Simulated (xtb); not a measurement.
# CH2BClS (SMILES ClB1CS1): GFN2-xTB

Aim: a structure relaxation of CH2BClS. 

The results are computed with xtb 6.7.1.

3 further runs of the same task are left out: 2 that didn't finish, 1 set aside as unsound or not needed.

## (1) The structure to begin with

CH2BClS: 6 atoms, total charge 0, spin state singlet. As SMILES, `ClB1CS1`. The shape comes from a force field and isn't a relaxed structure. The run starts from this shape.

Bond lengths: Cl1–B2 1.867 Å, B2–C3 1.553 Å, B2–S4 1.987 Å, C3–S4 1.644 Å, C3–H5 1.142 Å, C3–H6 1.125 Å. Angles: Cl1–B2–C3 142.3°, Cl1–B2–S4 150.8°, C3–B2–S4 53.7°, B2–C3–S4 76.8°, B2–S4–C3 49.6°, B2–C3–H5 113.3°, B2–C3–H6 115.1°, S4–C3–H5 112.2°, S4–C3–H6 115.9°, H5–C3–H6 117.1°.

## (2) A geometry optimisation at GFN2-xTB

Contents of detailed.inp:

```
$chrg 0
$spin 0
$end
```

Contents of geom.xyz:

```xyz
6
start
Cl    -1.00170    -2.33740     0.53140
B     -0.42440    -0.74560    -0.25420
C      0.42100     0.52660     0.02650
S     -0.78910     1.08430    -0.93610
H      1.43070     0.52350    -0.50650
H      0.40570     0.88460     1.09270
```

Launch:

```bash
$ xtb geom.xyz --json -I detailed.inp -o > out.txt
```

Log:

```text
* xtb version 6.7.1
   ID    Z sym.   atoms
    1   17 Cl     1
    2    5 B      2
    3    6 C      3
    4   16 S      4
    5    1 H      5, 6

           -------------------------------------------------
          |                Calculation Setup                |
           -------------------------------------------------

          program call               : xtb geom.xyz --json -I detailed.inp -o
          coordinate file            : geom.xyz
          omp threads                :                     1

           -------------------------------------------------
          |                 G F N 2 - x T B                 |
           -------------------------------------------------

      * Hamiltonian:
        H0-scaling (s, p, d)           1.850000    2.230000    2.230000
        zeta-weighting                 0.500000
      * Dispersion:
        s8                             2.700000
        a1                             0.520000
        a2                             5.000000
        s9                             5.000000
      * Repulsion:
        kExp                           1.500000    1.000000
        rExp                           1.000000
      * Coulomb:
        alpha                          2.000000
        third order                    shell-resolved
        anisotropic                    true
        a3                             3.000000
        a5                             4.000000
        cn-shift                       1.200000
        cn-exp                         4.000000
        max-rad                        5.000000

          ...................................................
          :                      SETUP                      :
          :.................................................:
          :  # basis functions                  30          :
          :  # atomic orbitals                  28          :
          :  # shells                           12          :
          :  # electrons                        22          :
          :  max. iterations                   250          :
          :  Hamiltonian                  GFN2-xTB          :
          :  restarted?                      false          :
          :  GBSA solvation                  false          :
          :  PC potential                    false          :
          :  electronic temp.          300.0000000     K    :
          :  accuracy                    1.0000000          :
          :  -> integral cutoff          0.2500000E+02      :
          :  -> integral neglect         0.1000000E-07      :
          :  -> SCF convergence          0.1000000E-05 Eh   :
          :  -> wf. convergence          0.1000000E-03 e    :
          :  Broyden damping             0.4000000          :
          :  net charge                          0          :
          :  unpaired electrons                  0          :
          ...................................................

 iter      E             dE          RMSdq      gap      omega  full diag
   1    -11.8618188 -0.118618E+02  0.970E+00    4.18       0.0  T
   2    -11.0685289  0.793290E+00  0.166E+01    1.07       1.0  T
   3    -12.1728990 -0.110437E+01  0.545E+00    2.75       1.0  T
[... 12 lines of this table left out ...]
  16    -12.2072607  0.182895E-09  0.427E-04    2.03      95.7  T

   *** convergence criteria satisfied after 16 iterations ***

         #    Occupation            Energy/Eh            Energy/eV
      -------------------------------------------------------------
         1        2.0000           -1.0682202             -29.0678
       ...           ...                  ...                  ...
         5        2.0000           -0.5294795             -14.4079
         6        2.0000           -0.5076877             -13.8149
         7        2.0000           -0.4788280             -13.0296
[... 8 lines of this table left out ...]
        16                         -0.0145728              -0.3965
       ...                                ...                  ...
        28                          0.6246329              16.9971
      -------------------------------------------------------------
                  HL-Gap            0.0746105 Eh            2.0303 eV
             Fermi-level           -0.3426306 Eh           -9.3235 eV

 SCC (total)                   0 d,  0 h,  0 min,  0.004 sec
 SCC setup                      ...        0 min,  0.000 sec (  1.296%)
 Dispersion                     ...        0 min,  0.000 sec (  0.528%)
 classical contributions        ...        0 min,  0.000 sec (  0.111%)
 integral evaluation            ...        0 min,  0.000 sec ( 13.006%)
 iterations                     ...        0 min,  0.002 sec ( 64.600%)
 molecular gradient             ...        0 min,  0.001 sec ( 18.891%)
 printout                       ...        0 min,  0.000 sec (  1.312%)

[... 3 lines left out ...]
         :: total energy             -12.140241846997 Eh    ::
[... 32 lines left out ...]
          :   energy convergence         0.5000000E-05 Eh   :
          :   grad. convergence          0.1000000E-02 Eh/α :
[... 26 lines left out ...]
 * total energy  :   -12.1402418 Eh     change       -0.6457181E-09 Eh
[... 16 lines left out ...]
 * total energy  :   -12.1786040 Eh     change       -0.3836219E-01 Eh
[... 16 lines left out ...]
 * total energy  :   -12.1981756 Eh     change       -0.1957158E-01 Eh
[... 16 lines left out ...]
 * total energy  :   -12.1997337 Eh     change       -0.1558087E-02 Eh
[... 16 lines left out ...]
 * total energy  :   -12.2003259 Eh     change       -0.5922343E-03 Eh
[... 16 lines left out ...]
 * total energy  :   -12.2005781 Eh     change       -0.2521200E-03 Eh
[... 16 lines left out ...]
 * total energy  :   -12.2006038 Eh     change       -0.2569852E-04 Eh
[... 17 lines left out ...]
 * total energy  :   -12.2006058 Eh     change       -0.2000453E-05 Eh
[... 4 lines left out ...]
   *** GEOMETRY OPTIMIZATION CONVERGED AFTER 8 ITERATIONS ***
[... 2 lines left out ...]
 total energy gain   :        -0.0603639 Eh      -37.8789 kcal/mol
[... 15 lines left out ...]
 final structure:
[... 31 lines left out ...]
          |                Final Singlepoint                |
[... 18 lines left out ...]
          :  -> SCF convergence          0.1000000E-05 Eh   :
          :  -> wf. convergence          0.1000000E-03 e    :
[... 10 lines left out ...]
   *** convergence criteria satisfied after 3 iterations ***
[... 16 lines left out ...]
 SCC (total)                   0 d,  0 h,  0 min,  0.002 sec
 SCC setup                      ...        0 min,  0.000 sec (  1.933%)
 Dispersion                     ...        0 min,  0.000 sec (  0.593%)
 classical contributions        ...        0 min,  0.000 sec (  0.212%)
 integral evaluation            ...        0 min,  0.000 sec ( 26.799%)
 iterations                     ...        0 min,  0.000 sec ( 24.658%)
 molecular gradient             ...        0 min,  0.001 sec ( 41.959%)
 printout                       ...        0 min,  0.000 sec (  3.238%)

         :::::::::::::::::::::::::::::::::::::::::::::::::::::
         ::                     SUMMARY                     ::
         :::::::::::::::::::::::::::::::::::::::::::::::::::::
         :: total energy             -12.200605760249 Eh    ::
         :: gradient norm              0.000994681658 Eh/a0 ::
         :: HOMO-LUMO gap              3.862395866022 eV    ::
         ::.................................................::
         :: SCC energy               -12.280450754556 Eh    ::
         :: -> isotropic ES            0.035633689216 Eh    ::
         :: -> anisotropic ES         -0.000446466536 Eh    ::
         :: -> anisotropic XC          0.003206187340 Eh    ::
         :: -> dispersion             -0.003527963682 Eh    ::
         :: repulsion energy           0.079844994307 Eh    ::
         :: add. restraining           0.000000000000 Eh    ::
         :: total charge              -0.000000000000 e     ::
         :::::::::::::::::::::::::::::::::::::::::::::::::::::

           -------------------------------------------------
          |                Property Printout                |
           -------------------------------------------------

    * Orbital Energies and Occupations

         #    Occupation            Energy/Eh            Energy/eV
      -------------------------------------------------------------
         1        2.0000           -1.0679098             -29.0593
         2        2.0000           -0.7233644             -19.6837
         3        2.0000           -0.6120029             -16.6534
[... 18 lines of this table left out ...]
        22                          0.0566397               1.5412
       ...                                ...                  ...
        28                          0.8236365              22.4123
      -------------------------------------------------------------
                  HL-Gap            0.1419404 Eh            3.8624 eV
             Fermi-level           -0.3258485 Eh           -8.8668 eV

     #   Z          covCN         q      C6AA      α(0)
     1  17          0.834    -0.178   104.650    15.650
     2   5          2.628     0.357    16.595     6.884
     3   6          3.717    -0.108    22.692     6.805
     4  16          1.875    -0.188   149.012    20.546
     5   1          0.925     0.058     2.221     2.330
     6   1          0.925     0.058     2.221     2.331

 Mol. C6AA /au·bohr⁶  :       1169.432190
 Mol. C8AA /au·bohr⁸  :      45312.995075
 Mol. α(0) /au        :         54.544868

Wiberg/Mayer (AO) data.
largest (>0.10) Wiberg bond orders for each atom

 ---------------------------------------------------------------------------
     #   Z sym  total        # sym  WBO       # sym  WBO       # sym  WBO
 ---------------------------------------------------------------------------
     1  17      1.289 --     2      1.158
     2   5      3.421 --     4      1.252     1      1.158     3      1.001
     3   6      3.901 --     2      1.001     5      0.970     6      0.970
                             4      0.923
     4  16      2.302 --     2      1.252     3      0.923
     5   1      0.997 --     3      0.970
     6   1      0.997 --     3      0.970
 ---------------------------------------------------------------------------

Topologies differ in total number of bonds
Writing topology from bond orders to xtbtopo.mol

molecular dipole:
                 x           y           z       tot (Debye)
 q only:        0.438       0.104       0.234
   full:        0.529      -0.216       0.420       1.804
molecular quadrupole (traceless):
                xx          xy          yy          xz          yz          zz
 q only:        1.098      -0.427      -2.378      -0.646       1.649       1.280
  q+dip:        1.091       1.845      -1.844      -2.386       3.403       0.753
   full:        0.980       1.486      -1.915      -2.391       3.254       0.935

           -------------------------------------------------
          |                Geometry Summary                 |
           -------------------------------------------------

      molecular mass/u    :       92.3553704
   center of mass at/Å    :       -0.6900870      -0.5792807      -0.2154006
  moments of inertia/u·Å² :        0.3754564E+02   0.1966967E+03   0.2309888E+03
rotational constants/cm⁻¹ :        0.4489904E+00   0.8570369E-01   0.7298030E-01

 * 5 selected distances

     #   Z          #   Z                                           value/Å
     1  17          2   5                                         1.6819740
     2   5          3   6                                         1.5396813
     2   5          4  16                                         1.7467133 (max)
     3   6          5   1                                         1.0825531 (min)
     3   6          6   1                                         1.0835934

 * 4 distinct bonds (by element types)

   Z      Z             #   av. dist./Å        max./Å        min./Å
   1 H    6 C           2     1.0830732     1.0835934     1.0825531
   5 B    6 C           1     1.5396813     1.5396813     1.5396813
   5 B   16 S           1     1.7467133     1.7467133     1.7467133
   5 B   17 Cl          1     1.6819740     1.6819740     1.6819740

optimized geometry written to: xtbopt.xyz

           -------------------------------------------------
          | TOTAL ENERGY              -12.200605760249 Eh   |
          | GRADIENT NORM               0.000994681658 Eh/α |
          | HOMO-LUMO GAP               3.862395866022 eV   |
           -------------------------------------------------

------------------------------------------------------------------------
------------------------------------------------------------------------
 total:
 * wall-time:     0 d,  0 h,  0 min,  0.030 sec
 *  cpu-time:     0 d,  0 h,  0 min,  0.030 sec
 * ratio c/w:     1.000 speedup
 SCF:
 * wall-time:     0 d,  0 h,  0 min,  0.004 sec
 *  cpu-time:     0 d,  0 h,  0 min,  0.004 sec
 * ratio c/w:     1.000 speedup
 ANC optimizer:
 * wall-time:     0 d,  0 h,  0 min,  0.020 sec
 *  cpu-time:     0 d,  0 h,  0 min,  0.020 sec
 * ratio c/w:     1.000 speedup
```

Standard error:

```text
normal termination of xtb
```

It also wrote xtbopt.xyz:

```text
6
 energy: -12.200605760249 gnorm: 0.000994681658 xtb: 6.7.1 (unknown-commit)
Cl          -1.00078079366265       -2.23068207841159        0.25830596058936
B           -0.52386539386363       -0.65356414929893       -0.07975743569970
C            0.52341182064905        0.45582735726543        0.12779721315195
S           -0.96363194229577        0.79828576150459       -0.94563506850588
H            1.45530706805968        0.48909073278282       -0.42209886737808
H            0.55175924111332        1.07704237615767        1.01518819784236
```

Run time: 0.042 s. Hardware: 1 thread of Arm Neoverse V2, shared host.

Steps, from the record of the run:

```csv
step,energy from the first frame kept (eV)
0,0.0000
1,-1.0439
2,-1.5765
3,-1.6189
4,-1.6350
5,-1.6418
6,-1.6425
7,-1.6426
```

After the run. Bond lengths: Cl1–B2 1.682 Å, B2–C3 1.540 Å, B2–S4 1.747 Å, C3–S4 1.866 Å, C3–H5 1.083 Å, C3–H6 1.084 Å. Angles: Cl1–B2–C3 147.3°, Cl1–B2–S4 143.9°, C3–B2–S4 68.8°, B2–C3–S4 60.8°, B2–S4–C3 50.3°, B2–C3–H5 122.6°, B2–C3–H6 122.8°, S4–C3–H5 112.8°, S4–C3–H6 112.8°, H5–C3–H6 112.1°.

## (3) What came out

At GFN2-xTB:

```
                      quantity         value
       total energy at the end  -12.20061 Eh
                 dipole moment        1.80 D
                   HOMO energy     -10.80 eV
                   LUMO energy      -6.94 eV
                 HOMO–LUMO gap       3.86 eV
             dispersion energy  -9.26 kJ/mol
mean polarisability (D4 model)    54.5 bohr³
```

At the final geometry: Bond lengths: Cl1–B2 1.682 Å, B2–C3 1.540 Å, B2–S4 1.747 Å, C3–S4 1.866 Å, C3–H5 1.083 Å, C3–H6 1.084 Å. Angles: Cl1–B2–C3 147.3°, Cl1–B2–S4 143.9°, C3–B2–S4 68.8°, B2–C3–S4 60.8°, B2–S4–C3 50.3°, B2–C3–H5 122.6°, B2–C3–H6 122.8°, S4–C3–H5 112.8°, S4–C3–H6 112.8°, H5–C3–H6 112.1°. The optimisation took 8 steps and changed the energy by -1.643 eV.
